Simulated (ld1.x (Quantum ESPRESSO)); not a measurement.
# An RRKJ potential for Co, from input to tests

Task: generate the file, and judge it by its errors in other configurations, its logarithmic derivatives, its ghosts and its cutoff.

Method: ld1.x (Quantum ESPRESSO) 7.5, PBEsol, scalar-relativistic.

### 1 The atom and the settings

Typed settings, in words:

- element: cobalt (Co, Z = 27)
- type: norm-conserving RRKJ (Kleinman–Bylander form)
- frozen core: [Ne]
- valence charge: 17
- reference configuration: 3s2 3p6 3d7 4s2 4p0
- partial waves: 3s (bound): rc 1.20 bohr; 3p (bound): rc 1.00 bohr; 3d (bound): rc 1.75 bohr
- occupied shells without a wave: 4s
- local potential: all-electron potential smoothed inside 0.80 bohr (lloc = -1)
- core correction: not asked for

The nodes and maxima of the atom's own shells, from an earlier all-electron run, set the scale for the radii.

All-electron outer shells of the reference configuration (PBEsol, scalar-relativistic, ld1.x):

```tsv
shell	level (eV)	outermost node (bohr)	outermost maximum (bohr)
2s	-898.08	0.08	0.21
2p	-769.45	–	0.17
3s	-102.14	0.31	0.66
3p	-65.51	0.28	0.68
3d	-8.23	–	0.66
4s	-5.49	0.96	2.32
4p	-1.25	1.05	3.21
```

### 2 The generation run

Input file Co.in:

```
 &input
   title='Co', zed=27., rel=1, dft='PBESOL', iswitch=3,
   config='[Ar] 3d7 4s2 4p0',
   nld=3, rlderiv=1.90, eminld=-10.0, emaxld=5.0, deld=0.04
 /
 &inputp
   pseudotype=2, tm=.false., rho0=0.005, lloc=-1, rcloc=0.80,
   nlcc=.false.,
   file_pseudopw='Co.UPF', file_wfcaegen='ae.wfc', file_wfcncgen='nc.wfc', file_beta='beta', file_chi='chi'
 /
3
3S  1  0   2.00   0.00  1.20  1.20  0.0
3P  2  1   6.00   0.00  1.00  1.00  0.0
3D  3  2   7.00   0.00  1.75  1.75  0.0
 &test
   configts(1)='3s2 3p6 3d7 4s2 4p0'
 /
```

Run with:

```console
$ ld1.x < Co.in > Co.out
```

What the program wrote to Co.out (without the banner and most projector matrices):

```text
     Program LD1 v.7.5
     --------------------------- All-electron run ----------------------------

     Co
     scalar relativistic calculation

     atomic number is 27.00
     dft =PBESOL   lsd =0 sic =0 latt =0  beta=0.20 tr2=1.0E-14
     Exchange-correlation= PBESOL
                           (   1   4  10   8   0   0   0)
     mesh =1193 r(mesh) =  99.89935 a.u. xmin = -7.00 dx = 0.01250
     1 Ry =  13.60569312 eV, c = 137.03599908

     n l     nl                  e(Ry)          e(Ha)          e(eV)
     1 0     1S 1( 2.00)      -557.5279      -278.7639     -7585.5535
     2 0     2S 1( 2.00)       -66.0073       -33.0036      -898.0745
     2 1     2P 1( 6.00)       -56.5538       -28.2769      -769.4538
     3 0     3S 1( 2.00)        -7.5070        -3.7535      -102.1374
     3 1     3P 1( 6.00)        -4.8149        -2.4075       -65.5103
     3 2     3D 1( 7.00)        -0.6049        -0.3024        -8.2295
     4 0     4S 1( 2.00)        -0.4034        -0.2017        -5.4889
     4 1     4P 1( 0.00)        -0.0917        -0.0458        -1.2473

     final scf error:  1.3E-15 reached in  29 iterations

     Etot =   -2783.805460 Ry,   -1391.902730 Ha,  -37875.602796 eV

     Ekin =    2819.428734 Ry,    1409.714367 Ha,   38360.282133 eV
     Encl =   -6671.587230 Ry,   -3335.793615 Ha,  -90771.568499 eV
     Eh   =    1184.439232 Ry,     592.219616 Ha,   16115.116720 eV
     Exc  =    -116.086195 Ry,     -58.043098 Ha,   -1579.433151 eV

     normalization and overlap integrals

     s(1S/1S) =  1.000000  <r> =   0.0562  <r2> =    0.0043  r(max) =   0.0366
     s(2S/2S) =  1.000000  <r> =   0.2557  <r2> =    0.0772  r(max) =   0.2131
     s(2P/2P) =  1.000000  <r> =   0.2251  <r2> =    0.0622  r(max) =   0.1723
     s(3S/3S) =  1.000000  <r> =   0.7743  <r2> =    0.6927  r(max) =   0.6648
     s(3P/3P) =  1.000000  <r> =   0.8165  <r2> =    0.7877  r(max) =   0.6816
     s(3D/3D) =  1.000000  <r> =   1.0715  <r2> =    1.5579  r(max) =   0.6648
     s(4S/4S) =  1.000000  <r> =   2.8807  <r2> =    9.6862  r(max) =   2.3202
     s(4P/4P) =  1.000000  <r> =   4.3669  <r2> =   23.2167  r(max) =   3.2113

     ------------------------ End of All-electron run ------------------------

     --------------------- Generating NC pseudopotential ---------------------

      Generating local potential from pseudized AE potential:
      Matching radius rcloc =   0.8000

      Local pseudo, rcloc= 0.802 Estimated cut-off energy=    38.34 Ry

      Wfc   3S  rcut= 1.196  Estimated cut-off energy=       37.18 Ry
      Using 4 Bessel functions for this wfc, rho(0) = 0.005
      This function has    0 nodes for 0 < r <    1.196

      Wfc   3P  rcut= 1.004  Estimated cut-off energy=      177.61 Ry
      This function has    0 nodes for 0 < r <    1.004

      Wfc   3D  rcut= 1.740  Estimated cut-off energy=       77.79 Ry
      This function has    0 nodes for 0 < r <    1.740

     ------------------- End of pseudopotential generation -------------------

     [... the all-electron block is printed once more ...]


     Computing logarithmic derivative in   1.91158
     Message from routine run_pseudo:
     Warning: convergence not achieved
     Computing logarithmic derivative in   1.91158
     Computing the partial wave expansion
     R is outside the sphere for l=    0 j= 0.00
     R is outside the sphere for l=    1 j= 0.00
     R is outside the sphere for l=    2 j= 0.00

     ---------------------- Testing the pseudopotential ----------------------

     Co
     scalar relativistic calculation

     atomic number is 27.00   valence charge is 17.00
     dft =PBESOL   lsd =0 sic =0 latt =0  beta=0.20 tr2=1.0E-14
     mesh =1193 r(mesh) =  99.89935 xmin = -7.00 dx = 0.01250

     n l     nl             e AE (Ry)        e PS (Ry)    De AE-PS (Ry)
     1 0     3S   1( 2.00)       -7.50696       -7.50696       -0.00001
     2 1     3P   1( 6.00)       -4.81492       -4.81494        0.00003
     3 2     3D   1( 7.00)       -0.60486       -0.60486        0.00000
     2 0     4S   1( 2.00)       -0.40343       -0.40279       -0.00064
     3 1     4P   1( 0.00)       -0.09167       -0.09220        0.00053

     eps = 2.3E-12  iter =201

     Etot =   -2783.805460 Ry,   -1391.902730 Ha,  -37875.602796 eV
     Etotps =  -277.386347 Ry,    -138.693174 Ha,   -3774.033518 eV

     Ekin =     129.969707 Ry,      64.984854 Ha,    1768.327953 eV
     Encl =    -627.869345 Ry,    -313.934673 Ha,   -8542.597632 eV
     Ehrt =     236.956357 Ry,     118.478179 Ha,    3223.955481 eV
     Ecxc =     -27.534484 Ry,     -13.767242 Ha,    -374.625736 eV
     Epseu=      11.091417 Ry,       5.545708 Ha,     150.906416 eV

     ---------------------- End of pseudopotential test ----------------------
```

Wall time 5.5 s (1 thread of Intel Xeon Platinum 8488C, shared host). (Generation and the later configuration tests together.)

Partial waves on a coarse radial grid (AE all-electron, PS pseudo):

```csv
r (bohr),3d AE,3d PS,3s AE,3s PS
0.088,0.0608,0.0044,-0.1734,0.0273
0.175,0.2540,0.0334,-0.6771,0.1160
0.262,0.4834,0.1048,-0.3483,0.2972
0.350,0.6820,0.2267,0.2540,0.5601
0.438,0.8236,0.3919,0.7726,0.8494
0.525,0.9079,0.5794,1.0980,1.0943
0.612,0.9461,0.7658,1.2464,1.2466
0.700,0.9501,0.9266,1.2636,1.2872
0.788,0.9305,1.0380,1.1964,1.2290
0.875,0.8964,1.0885,1.0852,1.1103
0.962,0.8538,1.0797,0.9554,0.9676
1.050,0.8063,1.0217,0.8218,0.8250
1.138,0.7572,0.9319,0.6955,0.6957
1.225,0.7088,0.8310,0.5827,0.5827
1.312,0.6617,0.7343,0.4836,0.4836
1.400,0.6161,0.6509,0.3975,0.3975
1.487,0.5734,0.5860,0.3256,0.3256
1.575,0.5328,0.5355,0.2647,0.2647
1.662,0.4953,0.4955,0.2149,0.2149
1.750,0.4599,0.4599,0.1735,0.1735
1.838,0.4271,0.4271,0.1397,0.1397
1.925,0.3969,0.3969,0.1124,0.1124
2.012,0.3690,0.3690,0.0904,0.0904
2.100,0.3428,0.3428,0.0723,0.0723
2.188,0.3185,0.3185,0.0578,0.0578
2.275,0.2963,0.2963,0.0462,0.0462
```

### 3 Testing the new file in other configurations

Input file Co.test.in:

```
 &input
   title='Co', zed=27., rel=1, dft='PBESOL', iswitch=2,
   config='[Ar] 3d7 4s2 4p0'
 /
 &test
   file_pseudo='Co.UPF', nconf=8,
   configts(1)='3s2 3p6 3d7 4s2 4p0',
   configts(2)='3s2 3p6 3d7 4s1 4p0',
   configts(3)='3s2 3p6 3d7 4s0 4p0',
   configts(4)='3s2 3p6 3d6 4s0 4p0',
   configts(5)='3s2 3p6 3d8 4s0 4p0',
   configts(6)='3s2 3p6 3d6 4s2 4p1',
   configts(7)='3s2 3p6 3d7 4s1 4p1',
   configts(8)='3s2 3p6 3d5 4s0 4p0'
 /
```

Run with:

```console
$ ld1.x < Co.test.in > Co.test.out
```

Co.test.out, the pseudopotential blocks, each with the warnings that came before it:

```text
     Warning: convergence not achieved
     ---------------------- Testing the pseudopotential ----------------------

     Co
     scalar relativistic calculation

     atomic number is 27.00   valence charge is 17.00
     dft =PBESOL   lsd =0 sic =0 latt =0  beta=0.20 tr2=1.0E-14
     mesh =1193 r(mesh) =  99.89935 xmin = -7.00 dx = 0.01250

     n l     nl             e AE (Ry)        e PS (Ry)    De AE-PS (Ry)
     1 0     3S   1( 2.00)       -7.50696       -7.50696       -0.00001
     2 1     3P   1( 6.00)       -4.81492       -4.81494        0.00003
     3 2     3D   1( 7.00)       -0.60486       -0.60486        0.00000
     2 0     4S   1( 2.00)       -0.40343       -0.40279       -0.00064
     3 1     4P   1( 0.00)       -0.09167       -0.09220        0.00053

     eps = 7.9E-12  iter =201

     Etot =   -2783.805460 Ry,   -1391.902730 Ha,  -37875.602796 eV
     Etotps =  -277.386347 Ry,    -138.693174 Ha,   -3774.033518 eV

     Ekin =     129.969707 Ry,      64.984854 Ha,    1768.327953 eV
     Encl =    -627.869345 Ry,    -313.934673 Ha,   -8542.597632 eV
     Ehrt =     236.956357 Ry,     118.478179 Ha,    3223.955481 eV
     Ecxc =     -27.534484 Ry,     -13.767242 Ha,    -374.625736 eV
     Epseu=      11.091417 Ry,       5.545708 Ha,     150.906416 eV

     ---------------------- End of pseudopotential test ----------------------

     Warning: convergence not achieved
     ---------------------- Testing the pseudopotential ----------------------

     Co
     [...]
     n l     nl             e AE (Ry)        e PS (Ry)    De AE-PS (Ry)
     1 0     3S   1( 2.00)       -8.15564       -8.15694        0.00130
     2 1     3P   1( 6.00)       -5.46461       -5.46559        0.00097
     3 2     3D   1( 7.00)       -1.24860       -1.25104        0.00245
     2 0     4S   1( 1.00)       -0.93769       -0.93602       -0.00166
     3 1     4P   1( 0.00)       -0.54515       -0.54574        0.00059

     eps = 1.7E-12  iter =201

     Etot =   -2783.140642 Ry,   -1391.570321 Ha,  -37866.557492 eV
     Etotps =  -276.722576 Ry,    -138.361288 Ha,   -3765.002451 eV
     dEtot_ae =       0.664818 Ry
     dEtot_ps =       0.663771 Ry,   Delta E=       0.001046 Ry

     [...]
     ---------------------- End of pseudopotential test ----------------------

     Warning: convergence not achieved
     ---------------------- Testing the pseudopotential ----------------------

     Co
     [...]
     n l     nl             e AE (Ry)        e PS (Ry)    De AE-PS (Ry)
     1 0     3S   1( 2.00)       -8.90546       -8.91050        0.00504  !
     2 1     3P   1( 6.00)       -6.21507       -6.21923        0.00416
     3 2     3D   1( 7.00)       -1.98701       -1.99418        0.00717  !
     2 0     4S   1( 0.00)       -1.52376       -1.52069       -0.00308
     3 1     4P   1( 0.00)       -1.06215       -1.06237        0.00022

     eps = 1.7E-11  iter =201

     Etot =   -2781.913433 Ry,   -1390.956717 Ha,  -37849.860468 eV
     Etotps =  -275.497618 Ry,    -137.748809 Ha,   -3748.336046 eV
     dEtot_ae =       1.892026 Ry
     dEtot_ps =       1.888729 Ry,   Delta E=       0.003297 Ry

     [...]
     ---------------------- End of pseudopotential test ----------------------

     Warning: convergence not achieved
     ---------------------- Testing the pseudopotential ----------------------

     Co
     [...]
     n l     nl             e AE (Ry)        e PS (Ry)    De AE-PS (Ry)
     1 0     3S   1( 2.00)      -10.32140      -10.32701        0.00561  !
     2 1     3P   1( 6.00)       -7.61363       -7.62034        0.00671  !
     3 2     3D   1( 6.00)       -3.31702       -3.30382       -0.01320  !
     2 0     4S   1( 0.00)       -2.36080       -2.36442        0.00362
     3 1     4P   1( 0.00)       -1.80280       -1.80988        0.00708  !

     eps = 1.1E-12  iter =201

     Etot =   -2779.279464 Ry,   -1389.639732 Ha,  -37814.023495 eV
     Etotps =  -272.863334 Ry,    -136.431667 Ha,   -3712.494782 eV
     dEtot_ae =       4.525995 Ry
     dEtot_ps =       4.523014 Ry,   Delta E=       0.002981 Ry

     [...]
     ---------------------- End of pseudopotential test ----------------------

     Warning: convergence not achieved
     ---------------------- Testing the pseudopotential ----------------------

     Co
     [...]
     n l     nl             e AE (Ry)        e PS (Ry)    De AE-PS (Ry)
     1 0     3S   1( 2.00)       -7.73979       -7.72951       -0.01027  !
     2 1     3P   1( 6.00)       -5.06032       -5.04876       -0.01156  !
     3 2     3D   1( 8.00)       -0.89828       -0.89996        0.00168
     2 0     4S   1( 0.00)       -0.81196       -0.80453       -0.00743  !
     3 1     4P   1( 0.00)       -0.45747       -0.45426       -0.00321

     eps = 5.1E-12  iter =201

     Etot =   -2783.333427 Ry,   -1391.666714 Ha,  -37869.180467 eV
     Etotps =  -276.923094 Ry,    -138.461547 Ha,   -3767.730640 eV
     dEtot_ae =       0.472033 Ry
     dEtot_ps =       0.463253 Ry,   Delta E=       0.008780 Ry

     [...]
     ---------------------- End of pseudopotential test ----------------------

     Warning: convergence not achieved
     ---------------------- Testing the pseudopotential ----------------------

     Co
     [...]
     n l     nl             e AE (Ry)        e PS (Ry)    De AE-PS (Ry)
     1 0     3S   1( 2.00)       -8.09033       -8.08271       -0.00762  !
     2 1     3P   1( 6.00)       -5.38428       -5.37848       -0.00580  !
     3 2     3D   1( 6.00)       -1.11590       -1.09304       -0.02286  !
     2 0     4S   1( 2.00)       -0.57290       -0.57315        0.00025
     3 1     4P   1( 1.00)       -0.19249       -0.19331        0.00081

     eps = 3.9E-13  iter =201

     Etot =   -2783.093167 Ry,   -1391.546584 Ha,  -37865.911564 eV
     Etotps =  -276.683553 Ry,    -138.341777 Ha,   -3764.471518 eV
     dEtot_ae =       0.712292 Ry
     dEtot_ps =       0.702794 Ry,   Delta E=       0.009498 Ry

     [...]
     ---------------------- End of pseudopotential test ----------------------

     Warning: convergence not achieved
     ---------------------- Testing the pseudopotential ----------------------

     Co
     [...]
     n l     nl             e AE (Ry)        e PS (Ry)    De AE-PS (Ry)
     1 0     3S   1( 2.00)       -7.64311       -7.64276       -0.00035
     2 1     3P   1( 6.00)       -4.95143       -4.95091       -0.00052
     3 2     3D   1( 7.00)       -0.73701       -0.73772        0.00071
     2 0     4S   1( 1.00)       -0.48757       -0.48596       -0.00161
     3 1     4P   1( 1.00)       -0.15556       -0.15566        0.00010

     eps = 6.5E-13  iter =201

     Etot =   -2783.483325 Ry,   -1391.741663 Ha,  -37871.219934 eV
     Etotps =  -277.065630 Ry,    -138.532815 Ha,   -3769.669939 eV
     dEtot_ae =       0.322134 Ry
     dEtot_ps =       0.320717 Ry,   Delta E=       0.001417 Ry

     [...]
     ---------------------- End of pseudopotential test ----------------------

     Warning: convergence not achieved
     Warning: n=3, l=2 expected 0 nodes, found 1
     ---------------------- Testing the pseudopotential ----------------------

     Co
     [...]
     n l     nl             e AE (Ry)        e PS (Ry)    De AE-PS (Ry)
     1 0     3S   1( 2.00)      -11.93040      -11.90284       -0.02755  !
     2 1     3P   1( 6.00)       -9.20118       -9.17856       -0.02262  !
     3 2     3D   1( 5.00)       -4.84475       -4.76240       -0.08235  !
     2 0     4S   1( 0.00)       -3.30232       -3.31011        0.00780  !
     3 1     4P   1( 0.00)       -2.65753       -2.67090        0.01337  !

     eps = 5.4E-12  iter =201

     Etot =   -2775.213964 Ry,   -1387.606982 Ha,  -37758.709539 eV
     Etotps =  -268.840589 Ry,    -134.420295 Ha,   -3657.762557 eV
     dEtot_ae =       8.591496 Ry
     dEtot_ps =       8.545758 Ry,   Delta E=       0.045738 Ry

     [...]
     ---------------------- End of pseudopotential test ----------------------
```

Excitation and ionisation energies from 3s2 3p6 3d7 4s2 4p0, with the error of the potential. A star marks tests that logged a warning.

```tsv
valence configuration	charge	ΔE all-electron (eV)	error AE − PS (meV)
3s2 3p6 3d7 4s1 4p0 *	+1	9.045	+14
3s2 3p6 3d7 4s0 4p0 *	+2	25.742	+45
3s2 3p6 3d6 4s0 4p0 *	+3	61.579	+41
3s2 3p6 3d8 4s0 4p0 *	+1	6.422	+119
3s2 3p6 3d6 4s2 4p1 *	0	9.691	+129
3s2 3p6 3d7 4s1 4p1 *	0	4.383	+19
3s2 3p6 3d5 4s0 4p0 *	+4	116.893	+622
```

### 4 Does it scatter like the atom?

Taken from the files of the generation run. The phase is arctan(r·u′/u) with u = r·R, unwrapped, with energies in Ry. A pole is an energy at which the radial function vanishes at the test radius. The pseudo phase is shifted by a multiple of π to meet the all-electron one at the reference energy. Levels narrower than the energy grid can be missing from the poles. The last column is the largest difference on the grid between −1 and +1 Ry.

| channel | radius (bohr) | reference (Ry) | poles AE | poles PS | window around the reference with phases within 0.05 rad (Ry) | largest difference near zero (rad) |
| --- | --- | --- | --- | --- | --- | --- |
| s | 1.91 | -7.51 | -7.43 | -7.43 | the whole range | 0.005 |
| p | 1.91 | -4.81 | -4.68 | -4.68 | the whole range | 0.010 |
| d | 1.91 | -0.60 | -0.17 | -0.16 | below 1.6 | 0.020 |

Phases (rad) along the scan:

| E (Ry) | d AE | d PS | p AE | p PS |
| --- | --- | --- | --- | --- |
| -10.00 | 1.407 | 1.407 | 1.394 | 1.394 |
| -9.52 | 1.403 | 1.403 | 1.389 | 1.389 |
| -9.04 | 1.399 | 1.399 | 1.383 | 1.383 |
| -8.56 | 1.394 | 1.395 | 1.376 | 1.376 |
| -8.08 | 1.389 | 1.389 | 1.368 | 1.368 |
| -7.60 | 1.384 | 1.384 | 1.359 | 1.359 |
| -7.12 | 1.378 | 1.378 | 1.348 | 1.348 |
| -6.64 | 1.371 | 1.371 | 1.333 | 1.333 |
| -6.16 | 1.363 | 1.364 | 1.312 | 1.312 |
| -5.68 | 1.355 | 1.355 | 1.271 | 1.271 |
| -5.20 | 1.345 | 1.345 | 1.121 | 1.120 |
| -4.72 | 1.333 | 1.334 | -1.525 | -1.525 |
| -4.24 | 1.320 | 1.321 | -1.734 | -1.734 |
| -3.76 | 1.304 | 1.305 | -1.785 | -1.785 |
| -3.28 | 1.283 | 1.285 | -1.817 | -1.817 |
| -2.80 | 1.255 | 1.258 | -1.846 | -1.847 |
| -2.32 | 1.214 | 1.218 | -1.877 | -1.877 |
| -1.84 | 1.147 | 1.152 | -1.913 | -1.913 |
| -1.36 | 0.991 | 0.999 | -1.957 | -1.958 |
| -0.88 | 0.211 | 0.222 | -2.015 | -2.016 |
| -0.40 | -1.393 | -1.391 | -2.096 | -2.098 |
| 0.08 | -1.672 | -1.663 | -2.218 | -2.221 |
| 0.56 | -1.784 | -1.769 | -2.415 | -2.422 |
| 1.04 | -1.867 | -1.841 | -2.753 | -2.767 |
| 1.52 | -1.952 | -1.909 | -3.268 | -3.289 |
| 2.00 | -2.060 | -1.986 | -3.778 | -3.797 |
| 2.48 | -2.220 | -2.085 | -4.109 | -4.123 |
| 2.96 | -2.493 | -2.228 | -4.303 | -4.313 |
| 3.44 | -2.971 | -2.450 | -4.423 | -4.431 |
| 3.92 | -3.579 | -2.808 | -4.504 | -4.510 |
| 4.40 | -4.014 | -3.302 | -4.562 | -4.567 |
| 4.88 | -4.256 | -3.757 | -4.606 | -4.611 |

### 5 Cutoff and ghost test in a Bessel basis

A separate test, outside the generator: the pseudo-atom's Hamiltonian at the reference potential is diagonalised in spherical Bessel functions j_l(qr) that vanish at 20 bohr, with q² up to the cutoff.

All-electron valence levels (Ry): 3s -7.5070, 4s -0.4034, 3p -4.8149, 4p -0.0917, 3d -0.6049. The lowest levels of each channel (Ry) by cutoff; the last column sums, over occupied levels, occupation times the distance from the level at 400 Ry. A positive value at high cutoff is not a bound level.

| cutoff (Ry) | s #1 | s #2 | p #1 | p #2 | d #1 | f #1 | Σ f·Δε (mRy) |
| --- | --- | --- | --- | --- | --- | --- | --- |
| 8 | -5.8392 | -0.2796 | -1.5175 | -0.0059 | 0.0615 | 0.1126 | 28031.5 |
| 15 | -6.2407 | -0.3316 | -2.9517 | -0.0384 | 0.0609 | 0.1126 | 18515.2 |
| 30 | -6.4077 | -0.3401 | -4.3810 | -0.0762 | -0.0848 | 0.1126 | 8568.8 |
| 45 | -6.8802 | -0.3651 | -4.7514 | -0.0892 | -0.5573 | 0.1126 | 2043.3 |
| 70 | -7.3761 | -0.3950 | -4.8095 | -0.0921 | -0.6042 | 0.1126 | 314.7 |
| 100 | -7.4977 | -0.4023 | -4.8116 | -0.0922 | -0.6048 | 0.1126 | 40.2 |
| 120 | -7.5064 | -0.4027 | -4.8138 | -0.0922 | -0.6048 | 0.1126 | 8.5 |
| 160 | -7.5069 | -0.4028 | -4.8148 | -0.0922 | -0.6049 | 0.1126 | 1.1 |
| 180 | -7.5070 | -0.4028 | -4.8148 | -0.0922 | -0.6049 | 0.1126 | 1.0 |
| 230 | -7.5070 | -0.4028 | -4.8149 | -0.0922 | -0.6049 | 0.1126 | 0.2 |
| 400 | -7.5070 | -0.4028 | -4.8150 | -0.0922 | -0.6049 | 0.1126 | 0.0 |

The sum stays within 10 mRy from 120 Ry and within 1 mRy from 180 Ry. The sum leaves out empty levels, which can need more. Ghost test: no level below the all-electron spectrum of its channel (s, p, d, f tested).

### 6 Results

```
                                                quantity                                                              value
               cutoffs for 10 and 1 mRy, occupied levels                                                  120 Ry and 180 Ry
                                            bound ghosts                                                         none found
                            largest test error (AE − PS)  +622 meV, for 3s2 3p6 3d5 4s0 4p0 (one of 8 tests with a warning)
largest phase difference near zero energy, channels read                                                          0.020 rad
```

**Reading.** The worst unpolarised test, 3s2 3p6 3d5 4s0 4p0, is off by 622 meV on 116.9 eV; by total energies transferability rates as poor. That test lies far up in energy; among those under 40 eV, nearer to bonding, the largest error is 129 meV. The potential is hard: the looser tolerance needs 120 Ry. No bound ghost shows below the valence levels. Near zero energy the phases of the channels with partial waves agree within 0.020 rad. All of this concerns the isolated atom, not yet a solid.
